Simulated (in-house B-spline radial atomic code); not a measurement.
# Rg⁺: binding energies from hole states

Wanted: ΔSCF binding energies of Rg⁺.

Method: Dirac-Coulomb LDA (Slater, VWN5), spherical fractional occupations, Fermi nucleus, basis-set limit. Code: in-house B-spline radial atomic code version 1.

### Step 1. The system

```
element       : roentgenium (Z = 111)
charge        : +1
electrons     : 110
configuration : [Rn] 5f14 6d9 7s1
Hamiltonian   : Dirac-Coulomb
nucleus       : Fermi, rms radius 6.052 fm
```

The outer shells:

[Rn] 5f14 6d9 7s1
```
[Rn] core
5f [↑↓][↑↓][↑↓][↑↓][↑↓][↑↓][↑↓]
6d [↑↓][↑↓][↑↓][↑↓][↑ ]
7s [↑ ]
```

The boxes only draw the filling; these runs are spin-restricted and spherical.

The configuration is taken from the isoelectronic series, and need not be the lowest at this charge.

The run's settings:

```ini
Z = 111
electrons = 110.0
configuration = [Rn] 5f14 6d9 7s1
hamiltonian = dirac
method = lda,vwn
spin_polarised = False
nucleus = fermi
rms_radius = 6.0522139476378785
mass_number = 282
atomic_mass = 282.169343
speed_of_light = 137.035999084
```

From the earlier run of the reference: total energy -46174.807537 hartree. Levels, eight at most:

```
orbital  occupation  energy (eV)  <r> (bohr)
  6s1/2           2      -135.86      0.9535
  6p1/2           2      -99.234       1.021
  5f5/2           6      -76.351      0.7232
  5f7/2           8      -70.511      0.7411
  6p3/2           4      -58.900       1.261
  6d3/2         3.6      -18.325       1.692
  7s1/2           1      -17.357       2.412
  6d5/2         5.4      -15.347       1.828
```

### Step 2. The 3d3/2 hole

In configurations, a minus sign after the shell means j = l − 1/2 and a plus sign j = l + 1/2; the count of electrons follows.

The settings differ from step 1 so:

```diff
@@ -1,4 +1,4 @@
 Z = 111
-electrons = 110.0
-configuration = [Rn] 5f14 6d9 7s1
+electrons = 109.0
+configuration = 1s2 2s2 2p6 3s2 3p6 3d-3 3d+6 4s2 4p6 4d10 4f14 5s2 5p6 5d10 5f14 6s2 6p6 6d9 7s1
 hamiltonian = dirac
```

Main fields of the result record, rounded:

```text
status: converged
iterations: 10
energy [hartree]: {"total": -45937.9618173, "kinetic": 64941.8562307, "nuclear": -126462.954674, "coulomb": 16243.8227717, "xc": -660.686145558}
breit [hartree]: {"gaunt": 84.88455, "retardation": -8.606409, "frequency_dependence": -2.430423}
qed [hartree]: {"uehling": -29.00367, "wichmann_kroll": 1.823001}
recoil [hartree]: 0.04410898
orbitals [hartree, bohr; first row names the columns]:
  - ["name", "occ", "eps", "<r>"]
  - ["1s1/2", 2.0, -6863.9089, 0.010004]
  - ["2s1/2", 2.0, -1393.6089, 0.041006]
  - ["2p1/2", 2.0, -1358.8078, 0.031874]
  - ["2p3/2", 4.0, -980.56502, 0.045063]
  - ["3s1/2", 2.0, -375.30078, 0.10831]
  - ["3p1/2", 2.0, -358.18746, 0.10008]
  - ["3p3/2", 4.0, -266.35635, 0.12345]
  - ["3d3/2", 3.0, -239.31387, 0.10513]
  - ["3d5/2", 6.0, -223.34917, 0.11151]
  - ["4s1/2", 2.0, -107.6475, 0.23187]
  - ["4p1/2", 2.0, -99.196425, 0.22706]
  - ["4p3/2", 4.0, -72.928278, 0.26981]
  - ["4d3/2", 4.0, -59.654442, 0.26063]
  - ["4d5/2", 6.0, -55.335369, 0.27202]
  - ["4f5/2", 6.0, -37.852177, 0.25024]
  - ["4f7/2", 8.0, -36.556503, 0.25558]
  - ["5s1/2", 2.0, -28.292383, 0.45807]
  - ["5p1/2", 2.0, -24.486615, 0.46499]
  - ["5p3/2", 4.0, -16.93456, 0.54938]
  - ["5d3/2", 4.0, -11.342715, 0.57996]
  - ["5d5/2", 6.0, -10.255442, 0.60541]
  - ["5f5/2", 6.0, -3.6291112, 0.70038]
  - ["5f7/2", 8.0, -3.3963515, 0.71711]
  - ["6s1/2", 2.0, -5.6385892, 0.93947]
  - ["6p1/2", 2.0, -4.2684251, 1.0019]
  - ["6p3/2", 4.0, -2.7085691, 1.2299]
  - ["6d3/2", 3.6, -1.1409501, 1.5829]
  - ["6d5/2", 5.4, -1.0123333, 1.6903]
  - ["7s1/2", 1.0, -1.0122787, 2.2529]
sum_r [bohr^k]: {"-1": 1140.118, "1": 56.27545, "2": 61.87614}
energy_minus_base [hartree]: 236.84572
```

It took 1.4 s on 1 thread, shared host.

energy_minus_base is the energy less that of the reference run.

### Step 3. The 3d5/2 hole

The run's settings:

```ini
Z = 111
electrons = 109.0
configuration = 1s2 2s2 2p6 3s2 3p6 3d-4 3d+5 4s2 4p6 4d10 4f14 5s2 5p6 5d10 5f14 6s2 6p6 6d9 7s1
hamiltonian = dirac
method = lda,vwn
spin_polarised = False
nucleus = fermi
rms_radius = 6.0522139476378785
mass_number = 282
atomic_mass = 282.169343
speed_of_light = 137.035999084
```

From the record:

```text
status: converged
iterations: 10
energy [hartree]: {"total": -45953.9144074, "kinetic": 64991.0092434, "nuclear": -126536.625005, "coulomb": 16252.8550585, "xc": -661.15370416}
breit [hartree]: {"gaunt": 85.10891, "retardation": -8.611137, "frequency_dependence": -2.419048}
qed [hartree]: {"uehling": -29.00175, "wichmann_kroll": 1.82289}
recoil [hartree]: 0.04405667
orbitals [hartree, bohr; first row names the columns]:
  - ["name", "occ", "eps", "<r>"]
  - ["1s1/2", 2.0, -6863.2367, 0.010004]
  - ["2s1/2", 2.0, -1393.0782, 0.041009]
  - ["2p1/2", 2.0, -1358.2209, 0.031877]
  - ["2p3/2", 4.0, -980.05685, 0.04507]
  - ["3s1/2", 2.0, -375.13415, 0.10834]
  - ["3p1/2", 2.0, -357.9884, 0.10012]
  - ["3p3/2", 4.0, -266.22632, 0.12349]
  - ["3d3/2", 4.0, -239.12737, 0.10518]
  - ["3d5/2", 5.0, -223.18688, 0.11156]
  - ["4s1/2", 2.0, -107.62176, 0.23191]
  - ["4p1/2", 2.0, -99.165642, 0.22711]
  - ["4p3/2", 4.0, -72.908004, 0.26987]
  - ["4d3/2", 4.0, -59.629386, 0.26071]
  - ["4d5/2", 6.0, -55.313921, 0.2721]
  - ["4f5/2", 6.0, -37.851937, 0.25029]
  - ["4f7/2", 8.0, -36.557957, 0.25562]
  - ["5s1/2", 2.0, -28.287895, 0.45813]
  - ["5p1/2", 2.0, -24.481016, 0.46506]
  - ["5p3/2", 4.0, -16.931063, 0.54946]
  - ["5d3/2", 4.0, -11.33866, 0.5801]
  - ["5d5/2", 6.0, -10.252159, 0.60554]
  - ["5f5/2", 6.0, -3.6303594, 0.7004]
  - ["5f7/2", 8.0, -3.3978484, 0.7171]
  - ["6s1/2", 2.0, -5.6381888, 0.93956]
  - ["6p1/2", 2.0, -4.2678475, 1.0021]
  - ["6p3/2", 4.0, -2.7083344, 1.2301]
  - ["6d3/2", 3.6, -1.1407768, 1.5832]
  - ["6d5/2", 5.4, -1.0122394, 1.6905]
  - ["7s1/2", 1.0, -1.0122978, 2.253]
sum_r [bohr^k]: {"-1": 1140.781, "1": 56.27728, "2": 61.88973}
energy_minus_base [hartree]: 220.89313
```

Run time: 1.4 s. Hardware: 1 thread, shared host.

### Step 4. The 4s hole

The run's settings:

```ini
Z = 111
electrons = 109.0
configuration = 1s2 2s2 2p6 3s2 3p6 3d10 4s1 4p6 4d10 4f14 5s2 5p6 5d10 5f14 6s2 6p6 6d9 7s1
hamiltonian = dirac
method = lda,vwn
spin_polarised = False
nucleus = fermi
rms_radius = 6.0522139476378785
mass_number = 282
atomic_mass = 282.169343
speed_of_light = 137.035999084
```

From the record:

```text
status: converged
iterations: 10
energy [hartree]: {"total": -46068.6035717, "kinetic": 64984.7585286, "nuclear": -126724.381947, "coulomb": 16334.7942895, "xc": -663.774442383}
breit [hartree]: {"gaunt": 85.35098, "retardation": -8.658868, "frequency_dependence": -2.433876}
qed [hartree]: {"uehling": -28.84624, "wichmann_kroll": 1.814004}
recoil [hartree]: 0.04355031
orbitals [hartree, bohr; first row names the columns]:
  - ["name", "occ", "eps", "<r>"]
  - ["1s1/2", 2.0, -6860.4195, 0.010004]
  - ["2s1/2", 2.0, -1389.7308, 0.041012]
  - ["2p1/2", 2.0, -1354.9128, 0.031876]
  - ["2p3/2", 4.0, -976.70096, 0.045079]
  - ["3s1/2", 2.0, -372.97983, 0.10855]
  - ["3p1/2", 2.0, -355.65727, 0.10033]
  - ["3p3/2", 4.0, -264.39731, 0.12384]
  - ["3d3/2", 4.0, -236.81161, 0.10556]
  - ["3d5/2", 6.0, -221.00711, 0.11198]
  - ["4s1/2", 1.0, -107.19191, 0.2326]
  - ["4p1/2", 2.0, -98.692541, 0.22791]
  - ["4p3/2", 4.0, -72.628776, 0.27071]
  - ["4d3/2", 4.0, -59.283081, 0.26189]
  - ["4d5/2", 6.0, -55.010556, 0.27328]
  - ["4f5/2", 6.0, -37.509208, 0.25216]
  - ["4f7/2", 8.0, -36.250807, 0.25744]
  - ["5s1/2", 2.0, -28.249485, 0.45891]
  - ["5p1/2", 2.0, -24.436527, 0.46599]
  - ["5p3/2", 4.0, -16.907922, 0.55042]
  - ["5d3/2", 4.0, -11.306997, 0.58158]
  - ["5d5/2", 6.0, -10.225467, 0.60703]
  - ["5f5/2", 6.0, -3.6156954, 0.70291]
  - ["5f7/2", 8.0, -3.3868292, 0.71947]
  - ["6s1/2", 2.0, -5.6382074, 0.9403]
  - ["6p1/2", 2.0, -4.2663963, 1.0031]
  - ["6p3/2", 4.0, -2.7079287, 1.2311]
  - ["6d3/2", 3.6, -1.1395532, 1.5856]
  - ["6d5/2", 5.4, -1.0113614, 1.6929]
  - ["7s1/2", 1.0, -1.0126486, 2.2534]
sum_r [bohr^k]: {"-1": 1142.468, "1": 56.29186, "2": 62.05178}
energy_minus_base [hartree]: 106.203965
```

It took 1.4 s on 1 thread, shared host.

### Step 5. The 4p1/2 hole

The run's settings:

```ini
Z = 111
electrons = 109.0
configuration = 1s2 2s2 2p6 3s2 3p6 3d10 4s2 4p-1 4p+4 4d10 4f14 5s2 5p6 5d10 5f14 6s2 6p6 6d9 7s1
hamiltonian = dirac
method = lda,vwn
spin_polarised = False
nucleus = fermi
rms_radius = 6.0522139476378785
mass_number = 282
atomic_mass = 282.169343
speed_of_light = 137.035999084
```

From the record:

```text
status: converged
iterations: 10
energy [hartree]: {"total": -46077.1012044, "kinetic": 64995.535031, "nuclear": -126739.999807, "coulomb": 16331.0206292, "xc": -663.657057867}
breit [hartree]: {"gaunt": 85.17153, "retardation": -8.651435, "frequency_dependence": -2.445696}
qed [hartree]: {"uehling": -28.94639, "wichmann_kroll": 1.81884}
recoil [hartree]: 0.04402414
orbitals [hartree, bohr; first row names the columns]:
  - ["name", "occ", "eps", "<r>"]
  - ["1s1/2", 2.0, -6860.7544, 0.010004]
  - ["2s1/2", 2.0, -1389.8929, 0.04101]
  - ["2p1/2", 2.0, -1355.1186, 0.031874]
  - ["2p3/2", 4.0, -976.85356, 0.045077]
  - ["3s1/2", 2.0, -373.05171, 0.10854]
  - ["3p1/2", 2.0, -355.74012, 0.10032]
  - ["3p3/2", 4.0, -264.4615, 0.12383]
  - ["3d3/2", 4.0, -236.8806, 0.10555]
  - ["3d5/2", 6.0, -221.07114, 0.11197]
  - ["4s1/2", 2.0, -107.21318, 0.23257]
  - ["4p1/2", 1.0, -98.717288, 0.22787]
  - ["4p3/2", 4.0, -72.64234, 0.27067]
  - ["4d3/2", 4.0, -59.298262, 0.26184]
  - ["4d5/2", 6.0, -55.023218, 0.27323]
  - ["4f5/2", 6.0, -37.52405, 0.25209]
  - ["4f7/2", 8.0, -36.264538, 0.25738]
  - ["5s1/2", 2.0, -28.251598, 0.45888]
  - ["5p1/2", 2.0, -24.439291, 0.46595]
  - ["5p3/2", 4.0, -16.909369, 0.55037]
  - ["5d3/2", 4.0, -11.308367, 0.58153]
  - ["5d5/2", 6.0, -10.226538, 0.60697]
  - ["5f5/2", 6.0, -3.6160621, 0.70283]
  - ["5f7/2", 8.0, -3.3871332, 0.71939]
  - ["6s1/2", 2.0, -5.638331, 0.94026]
  - ["6p1/2", 2.0, -4.2666524, 1.003]
  - ["6p3/2", 4.0, -2.7080273, 1.231]
  - ["6d3/2", 3.6, -1.1396016, 1.5855]
  - ["6d5/2", 5.4, -1.0113862, 1.6928]
  - ["7s1/2", 1.0, -1.0126513, 2.2534]
sum_r [bohr^k]: {"-1": 1142.612, "1": 56.29134, "2": 62.04543}
energy_minus_base [hartree]: 97.7063327
```

Wall time 1.4 s (1 thread, shared host).

### Step 6. The 4p3/2 hole

The run's settings:

```ini
Z = 111
electrons = 109.0
configuration = 1s2 2s2 2p6 3s2 3p6 3d10 4s2 4p-2 4p+3 4d10 4f14 5s2 5p6 5d10 5f14 6s2 6p6 6d9 7s1
hamiltonian = dirac
method = lda,vwn
spin_polarised = False
nucleus = fermi
rms_radius = 6.0522139476378785
mass_number = 282
atomic_mass = 282.169343
speed_of_light = 137.035999084
```

From the record:

```text
status: converged
iterations: 10
energy [hartree]: {"total": -46103.1404246, "kinetic": 65114.7761653, "nuclear": -126903.581223, "coulomb": 16350.1952387, "xc": -664.530605495}
breit [hartree]: {"gaunt": 85.42572, "retardation": -8.656189, "frequency_dependence": -2.393509}
qed [hartree]: {"uehling": -28.99055, "wichmann_kroll": 1.822102}
recoil [hartree]: 0.04367331
orbitals [hartree, bohr; first row names the columns]:
  - ["name", "occ", "eps", "<r>"]
  - ["1s1/2", 2.0, -6859.7691, 0.010004]
  - ["2s1/2", 2.0, -1389.3151, 0.041013]
  - ["2p1/2", 2.0, -1354.4907, 0.031877]
  - ["2p3/2", 4.0, -976.31664, 0.04508]
  - ["3s1/2", 2.0, -372.64411, 0.10856]
  - ["3p1/2", 2.0, -355.31494, 0.10034]
  - ["3p3/2", 4.0, -264.08048, 0.12386]
  - ["3d3/2", 4.0, -236.48146, 0.10558]
  - ["3d5/2", 6.0, -220.68245, 0.112]
  - ["4s1/2", 2.0, -107.01791, 0.23276]
  - ["4p1/2", 2.0, -98.510854, 0.22809]
  - ["4p3/2", 3.0, -72.507364, 0.27096]
  - ["4d3/2", 4.0, -59.147237, 0.26221]
  - ["4d5/2", 6.0, -54.888532, 0.27361]
  - ["4f5/2", 6.0, -37.351025, 0.25264]
  - ["4f7/2", 8.0, -36.09893, 0.25794]
  - ["5s1/2", 2.0, -28.232357, 0.45918]
  - ["5p1/2", 2.0, -24.419512, 0.4663]
  - ["5p3/2", 4.0, -16.89943, 0.55072]
  - ["5d3/2", 4.0, -11.29861, 0.58199]
  - ["5d5/2", 6.0, -10.218214, 0.60744]
  - ["5f5/2", 6.0, -3.610588, 0.70366]
  - ["5f7/2", 8.0, -3.382, 0.72024]
  - ["6s1/2", 2.0, -5.6374094, 0.94057]
  - ["6p1/2", 2.0, -4.2655645, 1.0034]
  - ["6p3/2", 4.0, -2.7075926, 1.2314]
  - ["6d3/2", 3.6, -1.1393156, 1.5862]
  - ["6d5/2", 5.4, -1.0111698, 1.6935]
  - ["7s1/2", 1.0, -1.0126111, 2.2537]
sum_r [bohr^k]: {"-1": 1144.087, "1": 56.29078, "2": 62.08992}
energy_minus_base [hartree]: 71.6671126
```

Run time: 1.4 s. Hardware: 1 thread, shared host.

### Step 7. The 4d3/2 hole

The run's settings:

```ini
Z = 111
electrons = 109.0
configuration = 1s2 2s2 2p6 3s2 3p6 3d10 4s2 4p6 4d-3 4d+6 4f14 5s2 5p6 5d10 5f14 6s2 6p6 6d9 7s1
hamiltonian = dirac
method = lda,vwn
spin_polarised = False
nucleus = fermi
rms_radius = 6.0522139476378785
mass_number = 282
atomic_mass = 282.169343
speed_of_light = 137.035999084
```

From the record:

```text
status: converged
iterations: 10
energy [hartree]: {"total": -46116.4956588, "kinetic": 65130.3603009, "nuclear": -126929.290417, "coulomb": 16346.9922318, "xc": -664.557773999}
breit [hartree]: {"gaunt": 85.50221, "retardation": -8.679693, "frequency_dependence": -2.42835}
qed [hartree]: {"uehling": -28.9909, "wichmann_kroll": 1.822209}
recoil [hartree]: 0.04374362
orbitals [hartree, bohr; first row names the columns]:
  - ["name", "occ", "eps", "<r>"]
  - ["1s1/2", 2.0, -6859.5971, 0.010004]
  - ["2s1/2", 2.0, -1389.4174, 0.041014]
  - ["2p1/2", 2.0, -1354.5323, 0.03188]
  - ["2p3/2", 4.0, -976.43045, 0.045082]
  - ["3s1/2", 2.0, -372.72971, 0.10855]
  - ["3p1/2", 2.0, -355.40125, 0.10034]
  - ["3p3/2", 4.0, -264.15956, 0.12385]
  - ["3d3/2", 4.0, -236.591, 0.10556]
  - ["3d5/2", 6.0, -220.78728, 0.11199]
  - ["4s1/2", 2.0, -107.05689, 0.23271]
  - ["4p1/2", 2.0, -98.551433, 0.22804]
  - ["4p3/2", 4.0, -72.531907, 0.2709]
  - ["4d3/2", 3.0, -59.181572, 0.26211]
  - ["4d5/2", 6.0, -54.918893, 0.27352]
  - ["4f5/2", 6.0, -37.386944, 0.25251]
  - ["4f7/2", 8.0, -36.132979, 0.25781]
  - ["5s1/2", 2.0, -28.234453, 0.45913]
  - ["5p1/2", 2.0, -24.421472, 0.46625]
  - ["5p3/2", 4.0, -16.900501, 0.55066]
  - ["5d3/2", 4.0, -11.301233, 0.58188]
  - ["5d5/2", 6.0, -10.220615, 0.60732]
  - ["5f5/2", 6.0, -3.6116181, 0.7035]
  - ["5f7/2", 8.0, -3.3829661, 0.72008]
  - ["6s1/2", 2.0, -5.63723, 0.94053]
  - ["6p1/2", 2.0, -4.2653842, 1.0034]
  - ["6p3/2", 4.0, -2.7074761, 1.2314]
  - ["6d3/2", 3.6, -1.1394191, 1.586]
  - ["6d5/2", 5.4, -1.011263, 1.6933]
  - ["7s1/2", 1.0, -1.0125516, 2.2537]
sum_r [bohr^k]: {"-1": 1144.318, "1": 56.29025, "2": 62.07897}
energy_minus_base [hartree]: 58.3118783
```

It took 1.4 s on 1 thread, shared host.

Radial density 4πr²n(r) and radial functions P(r) = rR(r):

```
r (bohr)      4πr²n    4d5/2    6d5/2    7s1/2
 0.00139      95.21   0.0002   0.0000   0.0645
 0.00220      137.9   0.0007   0.0001   0.0735
 0.00346      178.9   0.0026   0.0005   0.0752
 0.00546      200.0   0.0092   0.0016   0.0618
 0.00860      186.8   0.0305   0.0054   0.0239
  0.0136      167.2   0.0959   0.0170  -0.0401
  0.0214      196.6   0.2686   0.0475  -0.0997
  0.0336      222.7   0.6372   0.1116  -0.0833
  0.0530      185.3   1.1635   0.1988   0.0555
  0.0836      224.5   1.2623   0.1957   0.1450
   0.132      173.0  -0.0097  -0.0569  -0.0713
   0.207      174.9  -1.8625  -0.2973  -0.1677
   0.327      92.71  -1.8334   0.0709   0.2318
   0.515      74.42  -0.5278   0.4291   0.0053
   0.812      38.62  -0.0353  -0.2192  -0.4027
    1.28      16.76  -0.0003  -0.8563   0.2897
    2.02      5.247   0.0000  -0.6736   0.7972
    3.18     0.6329   0.0000  -0.2350   0.4425
    5.01    0.01165   0.0000  -0.0300   0.0732
    7.89  1.032e-05   0.0000  -0.0008   0.0024
```

On the record's full grid the radial density has clear maxima near r = 0.0055, 0.034, 0.084, 0.21 bohr.

### Step 8. The 4d5/2 hole

The run's settings:

```ini
Z = 111
electrons = 109.0
configuration = 1s2 2s2 2p6 3s2 3p6 3d10 4s2 4p6 4d-4 4d+5 4f14 5s2 5p6 5d10 5f14 6s2 6p6 6d9 7s1
hamiltonian = dirac
method = lda,vwn
spin_polarised = False
nucleus = fermi
rms_radius = 6.0522139476378785
mass_number = 282
atomic_mass = 282.169343
speed_of_light = 137.035999084
```

From the record:

```text
status: converged
iterations: 10
energy [hartree]: {"total": -46120.7562375, "kinetic": 65143.5806786, "nuclear": -126951.449687, "coulomb": 16351.8554293, "xc": -664.742658697}
breit [hartree]: {"gaunt": 85.55941, "retardation": -8.680427, "frequency_dependence": -2.425052}
qed [hartree]: {"uehling": -28.99032, "wichmann_kroll": 1.822176}
recoil [hartree]: 0.04373263
orbitals [hartree, bohr; first row names the columns]:
  - ["name", "occ", "eps", "<r>"]
  - ["1s1/2", 2.0, -6859.3953, 0.010004]
  - ["2s1/2", 2.0, -1389.2567, 0.041015]
  - ["2p1/2", 2.0, -1354.3561, 0.031881]
  - ["2p3/2", 4.0, -976.27486, 0.045083]
  - ["3s1/2", 2.0, -372.6326, 0.10856]
  - ["3p1/2", 2.0, -355.30021, 0.10034]
  - ["3p3/2", 4.0, -264.06672, 0.12386]
  - ["3d3/2", 4.0, -236.494, 0.10557]
  - ["3d5/2", 6.0, -220.69383, 0.112]
  - ["4s1/2", 2.0, -107.00615, 0.23276]
  - ["4p1/2", 2.0, -98.498182, 0.22809]
  - ["4p3/2", 4.0, -72.495022, 0.27097]
  - ["4d3/2", 4.0, -59.140706, 0.2622]
  - ["4d5/2", 5.0, -54.882227, 0.27361]
  - ["4f5/2", 6.0, -37.34283, 0.25264]
  - ["4f7/2", 8.0, -36.090543, 0.25794]
  - ["5s1/2", 2.0, -28.228592, 0.45922]
  - ["5p1/2", 2.0, -24.415566, 0.46635]
  - ["5p3/2", 4.0, -16.897461, 0.55076]
  - ["5d3/2", 4.0, -11.298311, 0.58202]
  - ["5d5/2", 6.0, -10.218186, 0.60746]
  - ["5f5/2", 6.0, -3.6103495, 0.70372]
  - ["5f7/2", 8.0, -3.3817911, 0.7203]
  - ["6s1/2", 2.0, -5.636931, 0.94061]
  - ["6p1/2", 2.0, -4.2650626, 1.0035]
  - ["6p3/2", 4.0, -2.7073293, 1.2315]
  - ["6d3/2", 3.6, -1.1393291, 1.5862]
  - ["6d5/2", 5.4, -1.0112024, 1.6934]
  - ["7s1/2", 1.0, -1.0125405, 2.2538]
sum_r [bohr^k]: {"-1": 1144.518, "1": 56.28991, "2": 62.09069}
energy_minus_base [hartree]: 54.0512996
```

Run time: 1.4 s. Hardware: 1 thread, shared host.

### Step 9. Results

| hole | ΔSCF (eV) | −ε of the parent (eV) | −ε less ΔSCF (eV) |
| --- | --- | --- | --- |
| 3d3/2 | 6444.90 | 6378.25 | -66.65 |
| 3d5/2 | 6010.81 | 5948.89 | -61.92 |
| 4s | 2889.96 | 2863.43 | -26.53 |
| 4p1/2 | 2658.72 | 2631.58 | -27.15 |
| 4p3/2 | 1950.16 | 1927.64 | -22.52 |
| 4d3/2 | 1586.75 | 1563.44 | -23.30 |
| 4d5/2 | 1470.81 | 1448.56 | -22.25 |

With LDA (VWN5) the orbital energies fall short of the binding energies, by 66.6 eV for 3d3/2: an electron's repulsion with itself pushes the levels up, so −ε is no binding energy here. The spin-orbit splitting of the 3d hole is 434.09 eV. Values are for the free ion, measured from the vacuum level.
